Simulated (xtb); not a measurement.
**[C2H7BClS2]− (SMILES CS[BH-](Cl)SC): GFN1-xTB**

What is the energy change on altering one bond length of [C2H7BClS2]− at GFN1-xTB? 

The results are computed with xtb 6.7.1.

2 further runs of the same task are left out: 2 set aside as unsound or not needed.

## Step 1: The system as given

The species is [C2H7BClS2]− (13 atoms), meant as a singlet with charge -1. As SMILES, `CS[BH-](Cl)SC`. The shape is that of a GFN2-xTB optimisation. This is one conformer, not always the lowest.

Bond lengths: C1–S2 1.818 Å, S2–B3 1.919 Å, B3–Cl4 1.848 Å, B3–S5 1.942 Å, S5–C6 1.816 Å, C1–H7 1.087 Å, C1–H8 1.088 Å, C1–H9 1.086 Å, B3–H10 1.195 Å, C6–H11 1.089 Å, C6–H12 1.086 Å, C6–H13 1.087 Å. Some angles: C1–S2–B3 98.0°, S2–B3–Cl4 109.4°, S2–B3–S5 110.4°, Cl4–B3–S5 110.0°, B3–S5–C6 97.7°, S2–C1–H7 108.8°, S2–C1–H8 109.3°, S2–C1–H9 107.6°, S2–B3–H10 109.7°, Cl4–B3–H10 109.1°.

## Step 2: Energy and gradient at GFN1-xTB

mol.xyz reads:

```xyz
13

C     -0.305030     0.295280     2.499440
S      1.275880     0.719830     1.707430
B      0.701190     0.600870    -0.119910
Cl     2.082470     1.118060    -1.233940
S      0.152410    -1.213740    -0.541240
C     -0.388000    -0.913020    -2.248260
H     -0.604590    -0.697850     2.174570
H     -1.058620     1.025320     2.211100
H     -0.149210     0.316540     3.573760
H     -0.233910     1.323890    -0.295500
H     -1.256650    -0.256360    -2.242910
H     -0.643500    -1.872540    -2.688860
H      0.427550    -0.446280    -2.795690
```

Launch:

```sh
$ xtb mol.xyz --grad --chrg -1 --gfn1 -P 1 > run.log 2> xtb.err
```

What it wrote:

```text
* xtb version 6.7.1
[...]
[WARNING] Please study the warnings concerning your input carefully
-1- prog_main_parseArguments: The use of '--gfn1' is discouraged, please use '--gfn 1' next time
########################################################################
[...]
          :  # basis functions                  56          :
[...]
          :  # electrons                        38          :
[...]
          :  Hamiltonian                  GFN1-xTB          :
[...]
          :  net charge                         -1          :
          :  unpaired electrons                  0          :
[...]
   *** convergence criteria satisfied after 10 iterations ***
[...]
         ::                     SUMMARY                     ::
         :::::::::::::::::::::::::::::::::::::::::::::::::::::
         :: total energy             -21.360468331107 Eh    ::
         :: gradient norm              0.042984310180 Eh/a0 ::
         :: HOMO-LUMO gap              4.874213827122 eV    ::
         ::.................................................::
         :: SCC energy               -21.500832182590 Eh    ::
         :: -> electrostatic           0.103070559716 Eh    ::
         :: repulsion energy           0.146626217449 Eh    ::
         :: dispersion energy         -0.006262365966 Eh    ::
         :: halogen bond corr.         0.000000000000 Eh    ::
         :: add. restraining           0.000000000000 Eh    ::
         :: total charge              -1.000000000000 e     ::
         :::::::::::::::::::::::::::::::::::::::::::::::::::::
[...]
        19        2.0000           -0.1899647              -5.1692 (HOMO)
        20                         -0.0108406              -0.2950 (LUMO)
[...]
     #   Z sym  total        # sym  WBO       # sym  WBO       # sym  WBO
 ---------------------------------------------------------------------------
     1   6 C    3.998 --     9 H    0.996     2 S    0.995     8 H    0.995
                             7 H    0.993
     2  16 S    1.968 --     1 C    0.995     3 B    0.879
     3   5 B    3.463 --    10 H    0.944     2 S    0.879     5 S    0.866
                             4 Cl   0.738
     4  17 Cl   0.814 --     3 B    0.738
     5  16 S    1.974 --     6 C    0.992     3 B    0.866
     6   6 C    3.998 --    12 H    0.996    11 H    0.995     5 S    0.992
                            13 H    0.992
     7   1 H    1.034 --     1 C    0.993
     8   1 H    1.019 --     1 C    0.995
     9   1 H    1.022 --     1 C    0.996
    10   1 H    0.992 --     3 B    0.944
[...]
          | TOTAL ENERGY              -21.360468331107 Eh   |
          | GRADIENT NORM               0.042984310180 Eh/α |
          | HOMO-LUMO GAP               4.874213827122 eV   |
           -------------------------------------------------
[...]
```

Standard error:

```text
normal termination of xtb
```

Run time: 0.038 s. Hardware: 1 thread of Intel Xeon 6975P-C (Granite Rapids), shared host.

## Step 3: The distorted shape

input.xyz reads:

```xyz
13

C      0.297836    -0.288746     2.730110
S      1.878746     0.135804     1.938100
B      1.304056     0.016844     0.110760
Cl     2.685336     0.534034    -1.003270
S      0.755276    -1.797766    -0.310570
C      0.214866    -1.497046    -2.017590
H     -0.001724    -1.281876     2.405240
H     -1.058620     1.025320     2.211100
H      0.453656    -0.267486     3.804430
H      0.368956     0.739864    -0.064830
H     -0.653784    -0.840386    -2.012240
H     -0.040634    -2.456566    -2.458190
H      1.030416    -1.030306    -2.565020
```

Launch:

```sh
$ xtb --gfn1 --grad --chrg -1 -- input.xyz > out.txt 2> xtb.err
```

What it wrote, shortened:

```text
* xtb version 6.7.1
[...]
[WARNING] Please study the warnings concerning your input carefully
-1- prog_main_parseArguments: The use of '--gfn1' is discouraged, please use '--gfn 1' next time
########################################################################
[...]
          :  # basis functions                  56          :
[...]
          :  # electrons                        38          :
[...]
          :  Hamiltonian                  GFN1-xTB          :
[...]
          :  net charge                         -1          :
          :  unpaired electrons                  0          :
[...]
   *** convergence criteria satisfied after 12 iterations ***
[...]
         ::                     SUMMARY                     ::
         :::::::::::::::::::::::::::::::::::::::::::::::::::::
         :: total energy             -21.248208985872 Eh    ::
         :: gradient norm              0.091398784638 Eh/a0 ::
         :: HOMO-LUMO gap              1.767709986548 eV    ::
         ::.................................................::
         :: SCC energy               -21.371395893963 Eh    ::
         :: -> electrostatic           0.096639555556 Eh    ::
         :: repulsion energy           0.129817506253 Eh    ::
         :: dispersion energy         -0.006630598162 Eh    ::
         :: halogen bond corr.         0.000000000000 Eh    ::
         :: add. restraining           0.000000000000 Eh    ::
         :: total charge              -1.000000000000 e     ::
         :::::::::::::::::::::::::::::::::::::::::::::::::::::
[...]
        19        2.0000           -0.2017702              -5.4904 (HOMO)
        20                         -0.1368080              -3.7227 (LUMO)
[...]
          | TOTAL ENERGY              -21.248208985872 Eh   |
          | GRADIENT NORM               0.091398784638 Eh/α |
          | HOMO-LUMO GAP               1.767709986548 eV   |
           -------------------------------------------------
[...]
```

Standard error:

```text
normal termination of xtb
```

Run time: 0.042 s. Hardware: 1 thread of Intel Xeon 6975P-C (Granite Rapids), shared host.

## Step 4: Results

Level: GFN1-xTB.

```
                                                         quantity          value
                                        first shape: total energy   -21.36047 Eh
                                         first shape: HOMO energy       -5.17 eV
                                         first shape: LUMO energy       -0.29 eV
                                       first shape: HOMO–LUMO gap        4.87 eV
                                   first shape: dispersion energy  -16.44 kJ/mol
                            first shape: largest force on an atom     1.491 eV/Å
                                    distorted shape: total energy   -21.24821 Eh
                                     distorted shape: HOMO energy       -5.49 eV
                                     distorted shape: LUMO energy       -3.72 eV
                                   distorted shape: HOMO–LUMO gap        1.77 eV
                               distorted shape: dispersion energy  -17.41 kJ/mol
                        distorted shape: largest force on an atom     3.162 eV/Å
energy change with the C1–H8 bond stretched from 1.088 to 1.959 Å       3.055 eV
```

What this shows: With the C1–H8 bond stretched from 1.088 to 1.959 Å the energy rises by 3.05 eV (70 kcal/mol). The first shape isn't relaxed at this level, so the change isn't measured from a minimum. The largest force (first shape) is 1.49 eV/Å: the shape isn't a stationary point for this species at this level. Mulliken charges (first shape) run from -0.47 on Cl4 to +0.27 on B3. Mulliken charges (distorted shape) run from -0.46 on Cl4 to +0.28 on B3.
